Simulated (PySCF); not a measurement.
# C3H2F4 (2,3,3,3-tetrafluoropropene): the cost of one run

Computed with PySCF 2.14.0, with density-fitted response routines of our own, on a single molecule in the gas phase. Atoms count from 0, in the outputs and in this text.

### 1 The molecule as given

9 atoms, charge 0, multiplicity 1; geometry from: GFN2-xTB. The atoms were then displaced at random by about 0.01 Å, so the start is not that level's minimum.

Bonds of the start (Å): C0–C1 1.34, C1–F2 1.33, C1–C3 1.48, C3–F4 1.36, C3–F5 1.34, C3–F6 1.35, C0–H7 1.08, C0–H8 1.05.

### 2 Optimising the geometry at PBE0-D3(BJ)/def2-SVP

Job settings and geometry (Å):

```
{"job": {"xc": "PBE0", "basis": "def2-SVP", "d3": "d3bj", "grid": 1, "shake": 0.01, "kind": "geom"}, "charge": 0, "multiplicity": 1}
C      1.213950    -0.437890    -0.681890
C      0.422470     0.352020     0.059460
F      0.846370     1.497850     0.597580
C     -0.985640     0.080820     0.409280
F     -1.841220     1.040400    -0.023050
F     -1.209470    -0.035090     1.730350
F     -1.430380    -1.065290    -0.145160
H      2.229360    -0.132260    -0.889870
H      0.812360    -1.317710    -1.090420
```

On the command line:

```sh
> OMP_NUM_THREADS=1 python probes_run.py task.json out
```

The driver reads the jobs from task.json and runs them one after another.

Q: Estimate the wall time and peak memory of this first job on 1 thread of Arm Neoverse V1, shared host.

About 39 s, with a peak of 0.45 GiB.
